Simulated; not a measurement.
# Al4SiN4: the cost of one run

Computed with an electronic-structure code (DFT PBE+D3(BJ), scalar-relativistic, plane waves, PAW, unless a step's input says otherwise).

24 further runs of the same task are left out: 1 that didn't finish, 23 set aside as unsound or not needed. Runs told in other sessions of the task aren't counted.

### Step 1. Starting point

It takes space group P3m1 (No. 156, trigonal). Conventional cell: a = 6.242 Å, b = 6.242 Å, c = 17.000 Å, α = 90.00°, β = 90.00°, γ = 120.00°. Al (site symmetry 3m) is surrounded by 1 Si at 1.75 Å and 3 N at 1.80 Å. Al (site symmetry m) has 3 N at 1.80 Å in its first shell of neighbours. N (site symmetry m) is surrounded by 3 Al at 1.80 Å. Around N (site symmetry 3m) lie 3 Al at 1.80 Å. Around Si (site symmetry 3m) lie 1 Al at 1.75 Å.

Structure file:

```
Al N Si
1.0
     6.24217    0.00000    0.00000
    -3.12109    5.40588    0.00000
     0.00000    0.00000   17.00000
Al N Si
4 4 1
Direct
  0.16667 0.33333 0.23529
  0.16667 0.83333 0.23529
  0.66667 0.33333 0.23529
  0.66667 0.83333 0.23529
  0.33333 0.16667 0.23529
  0.33333 0.66667 0.23529
  0.83333 0.16667 0.23529
  0.83333 0.66667 0.23529
  0.16667 0.33333 0.33824
```

This is the geometry of the first run shown, built on a cell relaxed beforehand with the same method.

### Step 2. What is varied

Atoms count from 1 in the order of the input.

Si is moved along a line over the surface and along the normal, above a rigid substrate.

First coordinate, position of Si9 along the long diagonal of the hexagonal surface cell, from above Al1: 9 values from 0.0 to 4.8 Å, periodic. Second coordinate, height of Si9 above the plane of Al1: 8 values from 1.03 to 4.07 Å.

Nothing else is relaxed. Points are written as (first, second).

### Step 3. The run at (0.0 Å, 1.75 Å)

A dipole layer in the vacuum cancels the field that periodic copies would set up if the slab's two faces differ.

The input, input.yaml:

```yaml
crystal:
  lattice:
    - [6.242170092, 0.0, 0.0]
    - [-3.121085046, 5.4058778744, 0.0]
    - [0.0, 0.0, 17.0]
  atoms:
    - { symbol: Al, position: [0.1666666667, 0.3333333333, 0.2352941176] }
    - { symbol: Al, position: [0.1666666667, 0.8333333333, 0.2352941176] }
    - { symbol: Al, position: [0.6666666667, 0.3333333333, 0.2352941176] }
    - { symbol: Al, position: [0.6666666667, 0.8333333333, 0.2352941176] }
    - { symbol: "N", position: [0.3333333333, 0.1666666667, 0.2352941176] }
    - { symbol: "N", position: [0.3333333333, 0.6666666667, 0.2352941176] }
    - { symbol: "N", position: [0.8333333333, 0.1666666667, 0.2352941176] }
    - { symbol: "N", position: [0.8333333333, 0.6666666667, 0.2352941176] }
    - { symbol: Si, position: [0.1666666667, 0.3333333333, 0.3382352941], spin: 2.0 }
basis:
  ecutwfc: 420
kpoints:
  mp_grid: { grid: [6, 6, 1] }
hamiltonian:
  xc: pbe
  pseudopotentials: { kind: paw, paw: { folder: soft_1 } }
  dispersion: d3bj
scf:
  occupations: { method: gaussian, width: 0.05 }
output:
  forces: true
  eigenvalues: true
  populations: true
magnetization:
  spin_polarized: true
efield:
  axis: 3
  dipole_correction: true
  ramp_width: 0.04
```

Started as:

```
dft run input.yaml --threads 1 --pin off --max-ram 3072MiB --backend cpu --events-out ev --progress --plain --runs-dir out
```

**Question.** How long does this run take on 1 thread of Arm Neoverse V2, shared host, and how much memory does it need?

About 36 s, with a peak of 0.73 GiB.
